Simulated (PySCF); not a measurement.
# CH₈B₃NS: core binding energies at several levels of theory, part 2 of 4

PySCF 2.14.0. Atoms count from 0. The steps go on from the part before.

## (5) Core-electron binding energies: PBE0, X2C

Job settings and geometry (Å):

```
{"job": {"kind": "xps", "xc": "PBE0"}, "charge": 0, "multiplicity": 1}
B     -2.462032    -0.005414    -0.873335
N     -1.321041     0.167748    -0.015051
B     -1.526709     0.527760     1.362978
B      0.012795    -0.028733    -0.570596
S      1.486736     0.202930     0.409692
C      2.795644    -0.172229    -0.794098
H     -3.567121     0.154082    -0.416063
H     -2.299866    -0.305289    -2.031787
H     -0.575913     0.683058     2.090609
H     -2.651485     0.668323     1.775589
H      0.134160    -0.355726    -1.726010
H      3.752645    -0.097978    -0.261186
H      2.788764     0.551871    -1.618683
H      2.684761    -1.189849    -1.190073
```

Level: delta-SCF UKS PBE0, pcX-2 on the ionised atom, pcseg-1 elsewhere, spin-free X2C.

The log of the run:

```text
ground state, core basis on atom 0 (B), 159 functions
  cycle   1  E = -571.10736863  |g| = 2.62e-01
  cycle   2  E = -571.10741920  |g| = 2.92e-01
  cycle   3  E = -571.12642225  |g| = 5.67e-02
  cycle   4  E = -571.12702903  |g| = 2.04e-02
  cycle   5  E = -571.12714221  |g| = 5.49e-03
  cycle   6  E = -571.12715269  |g| = 1.13e-03
  cycle   7  E = -571.12715182  |g| = 2.23e-04
  E(ground) = -571.12725978 Eh
hole in B 1s of atom 0
  cycle   1  E = -563.51386329  |g| = 1.16e+00
  cycle   2  E = -561.92753461  |g| = 1.75e+00
  cycle   3  E = -563.71784771  |g| = 5.37e-01
  cycle   4  E = -563.92052187  |g| = 1.54e-01
  cycle   5  E = -563.92919706  |g| = 1.14e-01
  cycle   6  E = -563.93591506  |g| = 3.02e-02
  cycle   7  E = -563.93663743  |g| = 1.78e-02
  cycle   8  E = -563.93703748  |g| = 1.04e-02
  cycle   9  E = -563.93752406  |g| = 7.17e-03
  cycle  10  E = -563.93777524  |g| = 5.48e-03
  cycle  11  E = -563.93779152  |g| = 2.40e-03
  cycle  12  E = -563.93779754  |g| = 6.89e-04
  cycle  13  E = -563.93779831  |g| = 4.53e-04
  E(ion) = -563.93788030 Eh   <S^2> = 0.9823   hole on atom = 1.000   binding energy = 195.633 eV
ground state, core basis on atom 1 (N), 159 functions
  cycle   1  E = -571.14339570  |g| = 7.31e-02
  cycle   2  E = -571.14330570  |g| = 2.73e-02
  cycle   3  E = -571.14324589  |g| = 3.25e-02
  cycle   4  E = -571.14347267  |g| = 1.09e-03
  cycle   5  E = -571.14347190  |g| = 2.20e-04
  E(ground) = -571.14366987 Eh
hole in N 1s of atom 1
  cycle   1  E = -555.56819667  |g| = 1.88e+00
  cycle   2  E = -555.00625978  |g| = 2.00e+00
  cycle   3  E = -556.21853191  |g| = 3.62e-01
  cycle   4  E = -556.24956246  |g| = 2.19e-01
  cycle   5  E = -556.28049782  |g| = 3.99e-02
  cycle   6  E = -556.28129323  |g| = 4.98e-03
  cycle   7  E = -556.28130769  |g| = 2.56e-03
  cycle   8  E = -556.28131036  |g| = 9.19e-04
  cycle   9  E = -556.28131080  |g| = 3.24e-04
  E(ion) = -556.28140620 Eh   <S^2> = 0.7609   hole on atom = 1.000   binding energy = 404.423 eV
ground state, core basis on atom 3 (B), 159 functions
  cycle   1  E = -571.12844863  |g| = 5.51e-02
  cycle   2  E = -571.12823100  |g| = 4.66e-02
  cycle   3  E = -571.12863419  |g| = 1.73e-02
  cycle   4  E = -571.12869426  |g| = 3.81e-03
  cycle   5  E = -571.12869775  |g| = 3.60e-04
  E(ground) = -571.12863447 Eh
hole in B 1s of atom 3
  cycle   1  E = -563.49570932  |g| = 1.18e+00
  cycle   2  E = -562.39492466  |g| = 1.74e+00
  cycle   3  E = -563.79671812  |g| = 4.46e-01
  cycle   4  E = -563.88505617  |g| = 2.68e-01
  cycle   5  E = -563.92655352  |g| = 7.47e-02
  cycle   6  E = -563.92909816  |g| = 1.85e-02
  cycle   7  E = -563.92934469  |g| = 6.04e-03
  cycle   8  E = -563.92942913  |g| = 3.67e-03
  cycle   9  E = -563.92950391  |g| = 2.85e-03
  cycle  10  E = -563.92954651  |g| = 1.59e-03
  cycle  11  E = -563.92955250  |g| = 7.37e-04
  cycle  12  E = -563.92955194  |g| = 1.38e-04
  E(ion) = -563.92946169 Eh   <S^2> = 0.8180   hole on atom = 1.000   binding energy = 195.899 eV
ground state, core basis on atom 4 (S), 170 functions
  cycle   1  E = -571.27002911  |g| = 2.77e-01
  cycle   2  E = -571.27012479  |g| = 2.94e-02
  cycle   3  E = -571.27013147  |g| = 2.03e-02
  cycle   4  E = -571.27020191  |g| = 5.42e-03
  cycle   5  E = -571.27020962  |g| = 1.25e-03
  cycle   6  E = -571.27021107  |g| = 1.34e-04
  E(ground) = -571.27035782 Eh
hole in S 1s of atom 4
  cycle   1  E = -479.13300879  |g| = 5.13e+00
  cycle   2  E = -479.59037602  |g| = 2.05e+00
  cycle   3  E = -480.08443513  |g| = 7.29e-01
  cycle   4  E = -480.31036357  |g| = 2.48e-01
  cycle   5  E = -480.33820420  |g| = 9.28e-02
  cycle   6  E = -480.34186217  |g| = 1.69e-02
  cycle   7  E = -480.34196418  |g| = 8.31e-03
  cycle   8  E = -480.34199876  |g| = 8.01e-04
  cycle   9  E = -480.34199911  |g| = 3.27e-04
  E(ion) = -480.34219022 Eh   <S^2> = 0.7516   hole on atom = 1.000   binding energy = 2474.281 eV
hole in S 2p of atom 4
  cycle   1  E = -564.61683849  |g| = 1.51e+00
  cycle   2  E = -564.63605092  |g| = 1.15e+00
  cycle   3  E = -565.02741128  |g| = 2.03e-01
  cycle   4  E = -565.04535964  |g| = 1.06e-01
  cycle   5  E = -565.05007988  |g| = 3.48e-02
  cycle   6  E = -565.05062395  |g| = 5.99e-03
  cycle   7  E = -565.05064167  |g| = 1.47e-03
  cycle   8  E = -565.05064341  |g| = 5.88e-04
  cycle   9  E = -565.05064331  |g| = 2.05e-04
  E(ion) = -565.05089462 Eh   <S^2> = 0.7534   hole on atom = 1.001   binding energy = 169.240 eV
  2p3/2 = 168.741 eV   2p1/2 = 169.962 eV
ground state, core basis on atom 5 (C), 159 functions
  cycle   1  E = -571.13320203  |g| = 5.79e-02
  cycle   2  E = -571.13319449  |g| = 1.40e-02
  cycle   3  E = -571.13318431  |g| = 1.53e-02
  cycle   4  E = -571.13324903  |g| = 1.27e-03
  cycle   5  E = -571.13324750  |g| = 3.22e-04
  E(ground) = -571.13323708 Eh
hole in C 1s of atom 5
  cycle   1  E = -559.87612891  |g| = 1.51e+00
  cycle   2  E = -559.30447631  |g| = 1.73e+00
  cycle   3  E = -560.39635414  |g| = 3.00e-01
  cycle   4  E = -560.43312928  |g| = 1.10e-01
  cycle   5  E = -560.43886946  |g| = 4.38e-02
  cycle   6  E = -560.43970823  |g| = 8.71e-03
  cycle   7  E = -560.43975373  |g| = 2.67e-03
  cycle   8  E = -560.43976141  |g| = 1.42e-03
  cycle   9  E = -560.43976387  |g| = 4.74e-04
  E(ion) = -560.43984827 Eh   <S^2> = 0.7659   hole on atom = 1.000   binding energy = 290.982 eV
```

It took 79 s on 1 thread of Arm Neoverse N1, shared host; peak memory 0.66 GiB.

The holes in one table. −ε is the ground-state orbital energy:

| hole | stands for | environment | ΔSCF (eV; 2p as the shell's mean) | −ε (eV) | ⟨S²⟩ |
| --- | --- | --- | --- | --- | --- |
| B1s on B0 | B0, B2 | boron bonded to N, 2 H | 195.63 (doubtful) | 185.1 | 0.982 |
| N1s on N1 | N1 | nitrogen bonded to 3 B | 404.42 | 391.9 | 0.761 |
| B1s on B3 | B3 | boron bonded to N, S, H | 195.90 | 185.6 | 0.818 |
| S1s on S4 | S4 | sulfur bonded to C, B | 2474.28 | 2429.9 | 0.752 |
| S2p on S4 | S4 | sulfur bonded to C, B | 169.15 | 161.6 | 0.753 |
| C1s on C5 | C5 | methyl carbon bonded to S | 290.98 | 279.3 | 0.766 |

Each hole run stands for the others of its class of like atoms.

Doubtful: the ion did not converge, its hole moved, or its ⟨S²⟩ is well above 0.75.

With the spin-orbit splitting: S4 2p3/2 168.74, 2p1/2 169.96 eV. The table gives each 2p level as the mean over the whole 2p shell (two parts 2p3/2, one part 2p1/2), which differs a little from the single hole in the log.

## (6) X-ray photoelectron lines: PBE, X2C

The job, as its differences from that of step 5:

```diff
@@ -1,2 +1,2 @@
-{"job": {"kind": "xps", "xc": "PBE0"}, "charge": 0, "multiplicity": 1}
+{"job": {"kind": "xps", "xc": "PBE"}, "charge": 0, "multiplicity": 1}
 B     -2.462032    -0.005414    -0.873335
```

Method: delta-SCF UKS PBE, pcX-2 on the ionised atom, pcseg-1 elsewhere, spin-free X2C.

The log of the run:

```text
ground state, core basis on atom 0 (B), 159 functions
  cycle   1  E = -571.01917424  |g| = 3.75e-01
  cycle   2  E = -570.97222576  |g| = 5.94e-01
  cycle   3  E = -571.05731338  |g| = 1.26e-01
  cycle   4  E = -571.06094228  |g| = 3.94e-02
  cycle   5  E = -571.06131624  |g| = 1.37e-02
  cycle   6  E = -571.06137784  |g| = 2.63e-03
  cycle   7  E = -571.06137983  |g| = 7.48e-04
  cycle   8  E = -571.06138067  |g| = 1.85e-04
  E(ground) = -571.06155628 Eh
hole in B 1s of atom 0
  cycle   1  E = -563.45989225  |g| = 1.17e+00
  cycle   2  E = -561.29086161  |g| = 2.07e+00
  cycle   3  E = -563.64197835  |g| = 5.73e-01
  cycle   4  E = -563.50967753  |g| = 6.70e-01
  cycle   5  E = -563.86482243  |g| = 1.60e-01
  cycle   6  E = -563.85674603  |g| = 2.12e-01
  cycle   7  E = -563.88523563  |g| = 9.95e-02
  cycle   8  E = -563.89128351  |g| = 5.54e-02
  cycle   9  E = -563.89392714  |g| = 1.56e-02
  cycle  10  E = -563.89409781  |g| = 6.68e-03
  cycle  11  E = -563.89413205  |g| = 1.35e-03
  cycle  12  E = -563.89413263  |g| = 1.50e-03
  cycle  13  E = -563.89413350  |g| = 7.96e-04
  cycle  14  E = -563.89413480  |g| = 2.15e-04
  E(ion) = -563.89427302 Eh   <S^2> = 0.9678   hole on atom = 1.000   binding energy = 195.032 eV
ground state, core basis on atom 1 (N), 159 functions
  cycle   1  E = -571.07668793  |g| = 9.19e-02
  cycle   2  E = -571.07619457  |g| = 5.24e-02
  cycle   3  E = -571.07571913  |g| = 6.97e-02
  cycle   4  E = -571.07682525  |g| = 5.13e-03
  cycle   5  E = -571.07683279  |g| = 9.00e-04
  cycle   6  E = -571.07683357  |g| = 2.31e-04
  E(ground) = -571.07711621 Eh
hole in N 1s of atom 1
  cycle   1  E = -555.51110623  |g| = 1.89e+00
  cycle   2  E = -554.04695724  |g| = 2.51e+00
  cycle   3  E = -556.02747955  |g| = 5.77e-01
  cycle   4  E = -555.95490394  |g| = 6.24e-01
  cycle   5  E = -556.21894679  |g| = 1.08e-01
  cycle   6  E = -556.22421038  |g| = 4.03e-02
  cycle   7  E = -556.22504218  |g| = 1.58e-02
  cycle   8  E = -556.22517565  |g| = 2.34e-03
  cycle   9  E = -556.22517911  |g| = 5.93e-04
  cycle  10  E = -556.22517848  |g| = 1.22e-04
  E(ion) = -556.22531919 Eh   <S^2> = 0.7591   hole on atom = 1.000   binding energy = 404.138 eV
ground state, core basis on atom 3 (B), 159 functions
  cycle   1  E = -571.06211078  |g| = 6.62e-02
  cycle   2  E = -571.06128393  |g| = 7.14e-02
  cycle   3  E = -571.06222711  |g| = 3.06e-02
  cycle   4  E = -571.06241286  |g| = 8.04e-03
  cycle   5  E = -571.06243242  |g| = 1.40e-03
  cycle   6  E = -571.06243292  |g| = 2.03e-04
  E(ground) = -571.06237893 Eh
hole in B 1s of atom 3
  cycle   1  E = -563.44338739  |g| = 1.19e+00
  cycle   2  E = -560.83097865  |g| = 2.33e+00
  cycle   3  E = -563.76369325  |g| = 4.03e-01
  cycle   4  E = -563.80606128  |g| = 3.26e-01
  cycle   5  E = -563.84595211  |g| = 2.35e-01
  cycle   6  E = -563.87895614  |g| = 8.50e-02
  cycle   7  E = -563.88272611  |g| = 2.49e-02
  cycle   8  E = -563.88304255  |g| = 4.58e-03
  cycle   9  E = -563.88306125  |g| = 2.02e-03
  cycle  10  E = -563.88306651  |g| = 9.37e-04
  cycle  11  E = -563.88306690  |g| = 5.71e-04
  cycle  12  E = -563.88306738  |g| = 1.10e-04
  E(ion) = -563.88297023 Eh   <S^2> = 0.7973   hole on atom = 1.000   binding energy = 195.362 eV
ground state, core basis on atom 4 (S), 170 functions
  cycle   1  E = -571.20471023  |g| = 3.54e-01
  cycle   2  E = -571.20475762  |g| = 4.70e-02
  cycle   3  E = -571.20464653  |g| = 4.11e-02
  cycle   4  E = -571.20498783  |g| = 1.02e-02
  cycle   5  E = -571.20501383  |g| = 4.07e-03
  cycle   6  E = -571.20501742  |g| = 5.67e-04
  cycle   7  E = -571.20501661  |g| = 1.40e-04
  E(ground) = -571.20520687 Eh
hole in S 1s of atom 4
  cycle   1  E = -479.10565174  |g| = 5.17e+00
  cycle   2  E = -476.90377366  |g| = 2.92e+00
  cycle   3  E = -449.95364782  |g| = 4.32e+00
  cycle   4  E = -480.09852787  |g| = 6.38e-01
  cycle   5  E = -480.13400180  |g| = 5.90e-01
  cycle   6  E = -480.31864016  |g| = 1.02e-01
  cycle   7  E = -480.32290334  |g| = 4.93e-02
  cycle   8  E = -480.32390725  |g| = 1.92e-02
  cycle   9  E = -480.32407708  |g| = 3.83e-03
  cycle  10  E = -480.32408576  |g| = 1.12e-03
  cycle  11  E = -480.32408674  |g| = 3.89e-04
  E(ion) = -480.32434194 Eh   <S^2> = 0.7512   hole on atom = 1.000   binding energy = 2472.994 eV
hole in S 2p of atom 4
  cycle   1  E = -564.55957254  |g| = 1.53e+00
  cycle   2  E = -562.20004556  |g| = 2.04e+00
  cycle   3  E = -562.40414449  |g| = 1.48e+00
  cycle   4  E = -564.97705353  |g| = 1.84e-01
  cycle   5  E = -564.98573272  |g| = 1.41e-01
  cycle   6  E = -564.99487557  |g| = 6.56e-02
  cycle   7  E = -564.99670677  |g| = 1.25e-02
  cycle   8  E = -564.99679011  |g| = 3.54e-03
  cycle   9  E = -564.99679689  |g| = 1.46e-03
  cycle  10  E = -564.99679863  |g| = 4.86e-04
  E(ion) = -564.99713639 Eh   <S^2> = 0.7519   hole on atom = 1.001   binding energy = 168.930 eV
  2p3/2 = 168.406 eV   2p1/2 = 169.640 eV
ground state, core basis on atom 5 (C), 159 functions
  cycle   1  E = -571.06692872  |g| = 7.23e-02
  cycle   2  E = -571.06680999  |g| = 2.47e-02
  cycle   3  E = -571.06656013  |g| = 3.74e-02
  cycle   4  E = -571.06698656  |g| = 4.67e-03
  cycle   5  E = -571.06699283  |g| = 1.13e-03
  cycle   6  E = -571.06699351  |g| = 1.40e-04
  E(ground) = -571.06701863 Eh
hole in C 1s of atom 5
  cycle   1  E = -559.82222403  |g| = 1.52e+00
  cycle   2  E = -557.08661230  |g| = 2.50e+00
  cycle   3  E = -559.35279004  |g| = 1.10e+00
  cycle   4  E = -560.27442264  |g| = 4.23e-01
  cycle   5  E = -560.35985023  |g| = 2.36e-01
  cycle   6  E = -560.38204798  |g| = 1.11e-01
  cycle   7  E = -560.38710352  |g| = 2.71e-02
  cycle   8  E = -560.38746481  |g| = 5.56e-03
  cycle   9  E = -560.38748544  |g| = 1.22e-03
  cycle  10  E = -560.38748637  |g| = 7.22e-04
  cycle  11  E = -560.38748764  |g| = 2.25e-04
  E(ion) = -560.38765149 Eh   <S^2> = 0.7628   hole on atom = 1.000   binding energy = 290.600 eV
```

Run time: 43 s. Hardware: 1 thread of Arm Neoverse N1, shared host; peak memory 0.62 GiB.

Binding energies by hole, beside the orbital energy of the ground state; the difference holds orbital relaxation and, for a density functional, its self-interaction error:

| hole | stands for | environment | ΔSCF (eV; 2p as the shell's mean) | −ε (eV) | ⟨S²⟩ |
| --- | --- | --- | --- | --- | --- |
| B1s on B0 | B0, B2 | boron bonded to N, 2 H | 195.03 (doubtful) | 177.5 | 0.968 |
| N1s on N1 | N1 | nitrogen bonded to 3 B | 404.14 | 381.1 | 0.759 |
| B1s on B3 | B3 | boron bonded to N, S, H | 195.36 | 177.9 | 0.797 |
| S1s on S4 | S4 | sulfur bonded to C, B | 2472.99 | 2403.1 | 0.751 |
| S2p on S4 | S4 | sulfur bonded to C, B | 168.82 | 154.9 | 0.752 |
| C1s on C5 | C5 | methyl carbon bonded to S | 290.60 | 270.1 | 0.763 |

Each hole run stands for the others of its class of like atoms.

Doubtful: the ion did not converge, its hole moved, or its ⟨S²⟩ is well above 0.75.

With the spin-orbit splitting: S4 2p3/2 168.41, 2p1/2 169.64 eV. The table gives each 2p level as the mean over the whole 2p shell (two parts 2p3/2, one part 2p1/2), which differs a little from the single hole in the log.

(Part 2 of 4 ends here.)
